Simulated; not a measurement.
The system is HfGe.

```xyz
2
Lattice="3.9335 0.0000 0.0000 -1.9668 3.4065 0.0000 0.0000 0.0000 3.5096" Properties=species:S:1:pos:R:3 pbc="T T T"
Hf    0.0000    0.0000    1.7548
Ge    0.0000    2.2710    1.7548
```

The cell was built by a generator and needn't be a form met in nature.

| Quantity | Value |
| --- | --- |
| Program | unnamed code |
| Task | relaxation of cell and atoms |
| Functional | HSE06 |
| Potentials or basis | built-in PAW |
| Cutoff | 420 eV (not typed: the program's choice for these potentials) |
| k mesh | 4 × 4 × 4 |
| Occupations | fermi-dirac, width 0.05 eV |
| Spin | no spin polarisation |

At the start: volume 23.51 Å³/atom.

Where does the relaxation end?

It ends after 14 steps and the volume is 28.34 Å³/atom (+20.5 %); space group P-6m2 (No. 187, to 0.05 Å).

Step by step:
```
step  energy change (eV)  largest force (eV/Å)  volume (Å³)
   1              0.0000                0.0000        47.03
   2             -1.4747                0.0000        50.98
   3             -2.2952                0.0000        54.10
   4             -2.5879                0.0000        54.41
   5             -2.6179                0.0000        57.64
   6             -2.6256                0.0000        55.02
   7             -2.6288                0.0000        55.64
   8             -2.6292                0.0000        55.93
   9             -2.6292                0.0000        55.96
  10             -2.6609                0.0000        55.96
  11             -2.6631                0.0000        56.48
  12             -2.6632                0.0000        56.81
  13             -2.6633                0.0000        56.68
  14             -2.6635                0.0000        56.68
```

Final structure:
```xyz
2
Lattice="4.5593 0.0000 0.0000 -2.2797 3.9485 0.0000 0.0000 0.0000 3.1486" Properties=species:S:1:pos:R:3 pbc="T T T"
Hf    0.0000    0.0000    1.5743
Ge    0.0000    2.6323    1.5743
```

Caveat: the k mesh is coarse (spacing up to 0.46 Å⁻¹), so the values aren't converged, least of all with exact exchange; the volume moved by over 15 %; the plane-wave basis is chosen anew once the cell has moved, so the energies of steps on either side of that aren't comparable; the PAW data sets come from PBE, with cores solved anew for the run's functional, which leaves a small shift of forces and pressure.

Timing: the HSE06 cell relaxation behind this (2 atoms in its input) needed 2.6 min on one NVIDIA H100 GPU, with 2 threads of AMD EPYC 7R13 (Zen 3). The host was shared, and the program was a development build.
